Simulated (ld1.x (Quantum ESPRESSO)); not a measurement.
# How the rcutus of the s waves shapes a PAW potential for Eu

Aim: generate and test one potential in full, then change the rcutus of the s waves and see what happens to hardness, ghosts and transferability.

Program: ld1.x (Quantum ESPRESSO) 7.5. Reference atom: LDA (PZ), scalar-relativistic, spherical and spin-unpolarised. All values are calculated.

3 further runs of the same task are left out: 3 set aside as unsound or not needed.

### 1 The design

Typed settings, in words:

| Property | Result |
| --- | --- |
| element | europium (Eu, Z = 63) |
| type | PAW |
| frozen core | [Kr] 4d10 4f7 |
| valence charge | 10 |
| reference configuration | 5s2 5p6 5d0 6s2 6p0 |
| partial waves | 5s (bound): rcut 2.40, rcutus 2.75 bohr; 6s (bound): rcut 2.40, rcutus 2.75 bohr; 5p (bound): rcut 2.20, rcutus 2.85 bohr; 6p (bound, empty): rcut 2.20, rcutus 2.85 bohr; 5d (bound, empty): rcut 3.00, rcutus 3.65 bohr; 5d channel at 2.35 Ry: rcut 3.00, rcutus 3.65 bohr |
| local potential | all-electron potential smoothed inside 2.10 bohr (lloc = -1) |
| core correction | a·sin(br)/r model core, default radius (core density twice the valence density) |
| augmentation charge | BESSEL, radius 2.00 bohr |

An earlier all-electron run gives the scale for the radii.

All-electron outer shells of the reference configuration (LDA (PZ), scalar-relativistic, ld1.x):

| shell | level (eV) | outermost node (bohr) | outermost maximum (bohr) |
| --- | --- | --- | --- |
| 4d | -134.70 | 0.27 | 0.57 |
| 5s | -44.79 | 0.67 | 1.23 |
| 5p | -23.87 | 0.72 | 1.41 |
| 6s | -3.77 | 1.66 | 3.56 |
| 4f | -2.91 | – | 0.59 |
| 5d | -1.72 | 0.82 | 2.19 |
| 6p | -1.24 | 2.02 | 4.93 |

### 2 The first potential

Contents of Eu.in:

```
 &input
   title='Eu', zed=63., rel=1, dft='PZ', iswitch=3,
   config='[Xe] 4f7 5d0 6s2 6p0',
   nld=3, rlderiv=3.95, eminld=-5.0, emaxld=5.0, deld=0.02
 /
 &inputp
   pseudotype=3, lpaw=.true., tm=.true., lloc=-1, rcloc=2.10,
   nlcc=.true.,
   which_augfun='BESSEL', rmatch_augfun=2.00,
   file_pseudopw='Eu.UPF', file_wfcaegen='ae.wfc', file_wfcncgen='nc.wfc', file_beta='beta', file_chi='chi', file_wfcusgen='us.wfc'
 /
6
5S  1  0   2.00   0.00  2.40  2.75  0.0
6S  2  0   2.00   0.00  2.40  2.75  0.0
5P  2  1   6.00   0.00  2.20  2.85  0.0
6P  3  1   0.00   0.00  2.20  2.85  0.0
5D  3  2   0.00   0.00  3.00  3.65  0.0
5D  3  2   0.00   2.35  3.00  3.65  0.0
 &test
   configts(1)='5s2 5p6 5d0 6s2 6p0'
 /
```

Launch:

```sh
$ ld1.x < Eu.in > Eu.out
```

Output in Eu.out (without the banner and most projector matrices):

```text
     Program LD1 v.7.5
     --------------------------- All-electron run ----------------------------

     Eu
     scalar relativistic calculation

     atomic number is 63.00
     dft =PZ   lsd =0 sic =0 latt =0  beta=0.20 tr2=1.0E-14
     Exchange-correlation= PZ
                           (   1   1   0   0   0   0   0)
     mesh =1261 r(mesh) = 100.16965 a.u. xmin = -7.00 dx = 0.01250
     1 Ry =  13.60569312 eV, c = 137.03599908

     n l     nl                  e(Ry)          e(Ha)          e(eV)
     1 0     1S 1( 2.00)     -3551.8317     -1775.9158    -48325.1319
     2 0     2S 1( 2.00)      -583.3357      -291.6679     -7936.6866
     2 1     2P 1( 6.00)      -519.9557      -259.9779     -7074.3579
     3 0     3S 1( 2.00)      -128.3260       -64.1630     -1745.9640
     3 1     3P 1( 6.00)      -108.6022       -54.3011     -1477.6078
     4 0     4S 1( 2.00)       -25.4371       -12.7185      -346.0889
     4 1     4P 1( 6.00)       -18.9449        -9.4724      -257.7580
     3 2     3D 1(10.00)       -82.1753       -41.0876     -1118.0518
     5 0     5S 1( 2.00)        -3.2918        -1.6459       -44.7872
     5 1     5P 1( 6.00)        -1.7544        -0.8772       -23.8700
     4 2     4D 1(10.00)        -9.8999        -4.9500      -134.6950
     4 3     4F 1( 7.00)        -0.2142        -0.1071        -2.9149
     5 2     5D 1( 0.00)        -0.1261        -0.0630        -1.7155
     6 0     6S 1( 2.00)        -0.2770        -0.1385        -3.7693
     6 1     6P 1( 0.00)        -0.0915        -0.0458        -1.2453

     final scf error:  6.1E-15 reached in  37 iterations

     Etot =  -21673.365218 Ry,  -10836.682609 Ha, -294881.156096 eV

     Ekin =   23215.589506 Ry,   11607.794753 Ha,  315864.186491 eV
     Encl =  -52843.711517 Ry,  -26421.855758 Ha, -718975.322377 eV
     Eh   =    8423.951879 Ry,    4211.975940 Ha,  114613.704154 eV
     Exc  =    -469.195087 Ry,    -234.597543 Ha,   -6383.724364 eV

     normalization and overlap integrals

     s(1S/1S) =  1.000000  <r> =   0.0223  <r2> =    0.0007  r(max) =   0.0142
     s(2S/2S) =  1.000000  <r> =   0.0952  <r2> =    0.0107  r(max) =   0.0806
     s(2P/2P) =  1.000000  <r> =   0.0839  <r2> =    0.0086  r(max) =   0.0652
     s(3S/3S) =  1.000000  <r> =   0.2498  <r2> =    0.0713  r(max) =   0.2304
     s(3P/3P) =  1.000000  <r> =   0.2482  <r2> =    0.0714  r(max) =   0.2247
     s(4S/4S) =  1.000000  <r> =   0.5663  <r2> =    0.3621  r(max) =   0.5256
     s(4P/4P) =  1.000000  <r> =   0.5997  <r2> =    0.4093  r(max) =   0.5526
     s(3D/3D) =  1.000000  <r> =   0.2260  <r2> =    0.0601  r(max) =   0.1839
     s(5S/5S) =  1.000000  <r> =   1.3797  <r2> =    2.1451  r(max) =   1.2298
     s(5P/5P) =  1.000000  <r> =   1.6323  <r2> =    3.0381  r(max) =   1.4111
     s(4D/4D) =  1.000000  <r> =   0.6545  <r2> =    0.4974  r(max) =   0.5737
     s(4F/4F) =  1.000001  <r> =   0.9768  <r2> =    1.3453  r(max) =   0.5882
     s(5D/5D) =  1.000000  <r> =   3.3089  <r2> =   13.8093  r(max) =   2.1855
     s(6S/6S) =  1.000000  <r> =   4.2059  <r2> =   20.1288  r(max) =   3.5586
     s(6P/6P) =  1.000000  <r> =   5.9179  <r2> =   40.2698  r(max) =   4.9252

     ------------------------ End of All-electron run ------------------------

     --------------------- Generating PAW atomic setup --------------------

      Generating local potential from pseudized AE potential:
      Matching radius rcloc =   2.1000

      Local pseudo, rcloc= 2.079 Estimated cut-off energy=     5.77 Ry

      Computing core charge for nlcc:

       r > 1.06 : true rho core
       r < 1.06 : rho core = a sin(br)/r    a=  18.37  b=   2.50

      Integrated core pseudo-charge :  11.37
      Wfc-us  5S rcutus= 2.737  Estimated cut-off energy=     7.74 Ry
      Wfc-us  6S rcutus= 2.737  Estimated cut-off energy=    15.78 Ry
      Wfc-us  5P rcutus= 2.877  Estimated cut-off energy=    10.48 Ry
      Wfc-us  6P rcutus= 2.877  Estimated cut-off energy=    19.66 Ry
      Wfc-us  5D rcutus= 3.695  Estimated cut-off energy=     8.41 Ry
      Wfc-us  5D rcutus= 3.695  Estimated cut-off energy=     9.67 Ry

     Required augmentation: BESSEL   radius:    2.000000
     Suggested rho cutoff for augmentation:  24.76 Ry

     Estimated PAW energy = -517.986169 Ryd

     The PAW screened D coefficients
     1.15568     3.01411     0.00000     0.00000     0.00000     0.00000
     3.01411     2.59573     0.00000     0.00000     0.00000     0.00000
     0.00000     0.00000    -0.41875     0.65908     0.00000     0.00000
     0.00000     0.00000     0.65908     0.39201     0.00000     0.00000
     0.00000     0.00000     0.00000     0.00000    -0.06325     0.04834
     0.00000     0.00000     0.00000     0.00000     0.04834     0.33485

     The PAW descreened D coefficients (US)
     2.71057     0.27744     0.00000     0.00000     0.00000     0.00000
     0.27744    -0.46630     0.00000     0.00000     0.00000     0.00000
     0.00000     0.00000     2.65811    -0.57320     0.00000     0.00000
     0.00000     0.00000    -0.57320    -1.06275     0.00000     0.00000
     0.00000     0.00000     0.00000     0.00000     1.81755     1.82968
     0.00000     0.00000     0.00000     0.00000     1.82968     0.93479

     ------------------- End of pseudopotential generation -------------------

     [... the all-electron block is printed once more ...]


     Computing logarithmic derivative in   3.95759
     Computing logarithmic derivative in   3.95759
     Computing the partial wave expansion
     R is outside the sphere for l=    0 j= 0.00
     R is outside the sphere for l=    0 j= 0.00
     R is outside the sphere for l=    1 j= 0.00
     R is outside the sphere for l=    1 j= 0.00
     R is outside the sphere for l=    2 j= 0.00
     R is outside the sphere for l=    2 j= 0.00

     ---------------------- Testing the pseudopotential ----------------------

     Eu
     scalar relativistic calculation

     atomic number is 63.00   valence charge is 10.00
     dft = SLA  PZ   NOGX NOGC   lsd =0 sic =0 latt =0  beta=0.20 tr2=1.0E-14
     mesh =1261 r(mesh) = 100.16965 xmin = -7.00 dx = 0.01250

     n l     nl             e AE (Ry)        e PS (Ry)    De AE-PS (Ry)
     1 0     5S   1( 2.00)       -3.29180       -3.29177       -0.00003
     2 1     5P   1( 6.00)       -1.75442       -1.75439       -0.00003
     3 2     5D   1( 0.00)       -0.12609       -0.12608       -0.00001
     2 0     6S   1( 2.00)       -0.27704       -0.27704       -0.00000
     3 1     6P   1( 0.00)       -0.09152       -0.09152       -0.00000

     eps = 3.0E-15  iter =  6

     Etot =  -21673.365218 Ry,  -10836.682609 Ha, -294881.156096 eV
     Etotps =  -517.986167 Ry,    -258.993084 Ha,   -7047.560832 eV

     Ekin =     126.340863 Ry,      63.170432 Ha,    1718.955016 eV
     Encl =    -221.445643 Ry,    -110.722822 Ha,   -3012.921469 eV
     Ehrt =      46.313770 Ry,      23.156885 Ha,     630.130942 eV
     Ecxc =    -469.195157 Ry,    -234.597578 Ha,   -6383.725321 eV
     (Ecc =     -19.026598 Ry,      -9.513299 Ha,    -258.870054 eV)

     ---------------------- End of pseudopotential test ----------------------
```

Wall time 2.2 s (1 thread, shared host). This counts the later configuration tests of the new file too.

All-electron and pseudo partial waves u(r) = r·R(r), from the program's wave files:

| r (bohr) | 5d AE | 5d PS |
| --- | --- | --- |
| 0.182 | 0.1240 | 0.0007 |
| 0.365 | -0.1533 | 0.0059 |
| 0.548 | -0.2150 | 0.0192 |
| 0.730 | -0.0842 | 0.0432 |
| 0.912 | 0.0924 | 0.0789 |
| 1.095 | 0.2501 | 0.1262 |
| 1.277 | 0.3700 | 0.1823 |
| 1.460 | 0.4544 | 0.2445 |
| 1.642 | 0.5091 | 0.3077 |
| 1.825 | 0.5415 | 0.3682 |
| 2.007 | 0.5574 | 0.4212 |
| 2.190 | 0.5615 | 0.4640 |
| 2.372 | 0.5572 | 0.4940 |
| 2.555 | 0.5473 | 0.5112 |
| 2.738 | 0.5336 | 0.5161 |
| 2.920 | 0.5174 | 0.5109 |
| 3.102 | 0.4997 | 0.4983 |
| 3.285 | 0.4810 | 0.4811 |
| 3.468 | 0.4619 | 0.4620 |
| 3.650 | 0.4426 | 0.4426 |
| 3.832 | 0.4234 | 0.4234 |
| 4.015 | 0.4043 | 0.4043 |
| 4.198 | 0.3854 | 0.3854 |
| 4.380 | 0.3670 | 0.3670 |
| 4.562 | 0.3491 | 0.3491 |
| 4.745 | 0.3315 | 0.3315 |

### 3 Configuration tests

Contents of Eu.test.in:

```
 &input
   title='Eu', zed=63., rel=1, dft='PZ', iswitch=2,
   config='[Xe] 4f7 5d0 6s2 6p0'
 /
 &test
   file_pseudo='Eu.UPF', nconf=10,
   configts(1)='5s2 5p6 5d0 6s2 6p0',
   configts(2)='5s2 5p6 5d0 6s1 6p0',
   configts(3)='5s2 5p6 5d0 6s0 6p0',
   configts(4)='5s2 5p6 5d0 6s1.5 6p0',
   configts(5)='5s2 5p6 5d0 6s0 6p2',
   configts(6)='5s2 5p6 5d1 6s1 6p0',
   configts(7)='5s2 5p6 5d0 6s1 6p1',
   configts(8)='5s2 5p6 5d0 6s0 6p1',
   configts(9)='5s2 5p6 5d0 6s1 6p0', lsdts(9)=1,
   configts(10)='5s2 5p6 5d0 6s1.5 6p0', lsdts(10)=1
 /
```

Launch:

```sh
$ ld1.x < Eu.test.in > Eu.test.out
```

The log of this run is not shown; its spin-polarised tests are left out, since the frozen open f shell can't follow them.

7 tests gave no usable energy difference (5s2 5p6 5d0 6s1 6p0; 5s2 5p6 5d0 6s0 6p0; 5s2 5p6 5d0 6s1.5 6p0; 5s2 5p6 5d0 6s0 6p2; others); the test run stopped with "negative rho".

### 4 Scattering by logarithmic derivatives

Taken from the files of the generation run. The phase is arctan(r·u′/u) with u = r·R, unwrapped, with energies in Ry. A pole is an energy at which the radial function vanishes at the test radius. The pseudo phase is shifted by a multiple of π to meet the all-electron one at the reference energy. Levels narrower than the energy grid can be missing from the poles. Left out: p, where the overlap operator is not positive , so their phases aren't trusted. The last column is the largest difference on the grid between −1 and +1 Ry.

```tsv
channel	radius (bohr)	reference (Ry)	poles AE	poles PS	window around the reference with phases within 0.05 rad (Ry)	largest difference near zero (rad)
s	3.96	-0.28	0.59, 4.54	0.59, 4.68	below 2.1	0.001
d	3.96	-0.13	0.15, 2.80	0.14, 2.79	below 1.1	0.025
```

Phases (rad) along the scan:

| E (Ry) | d AE | d PS | s AE | s PS |
| --- | --- | --- | --- | --- |
| -5.00 | 1.457 | 1.457 | 1.451 | 1.451 |
| -4.48 | 1.450 | 1.450 | 1.444 | 1.444 |
| -3.96 | 1.442 | 1.442 | 1.434 | 1.434 |
| -3.44 | 1.433 | 1.433 | 1.418 | 1.418 |
| -2.92 | 1.421 | 1.420 | 1.409 | 1.409 |
| -2.40 | 1.404 | 1.404 | 1.387 | 1.387 |
| -1.88 | 1.381 | 1.381 | 1.353 | 1.353 |
| -1.36 | 1.344 | 1.343 | 1.291 | 1.291 |
| -0.84 | 1.264 | 1.263 | 1.127 | 1.127 |
| -0.32 | 0.801 | 0.798 | -0.145 | -0.145 |
| 0.20 | -1.615 | -1.617 | -1.417 | -1.417 |
| 0.72 | -1.911 | -1.921 | -1.602 | -1.601 |
| 1.24 | -3.129 | -3.191 | -1.713 | -1.711 |
| 1.76 | -4.435 | -4.438 | -1.891 | -1.882 |
| 2.28 | -4.628 | -4.628 | -2.876 | -2.750 |
| 2.80 | -4.712 | -4.713 | -4.362 | -4.327 |
| 3.32 | -4.777 | -4.781 | -4.574 | -4.560 |
| 3.84 | -4.858 | -4.878 | -4.652 | -4.643 |
| 4.36 | -5.056 | -5.237 | -4.699 | -4.690 |
| 4.88 | -6.713 | -7.411 | -4.737 | -4.726 |

(Part 1 of 2 ends here.)
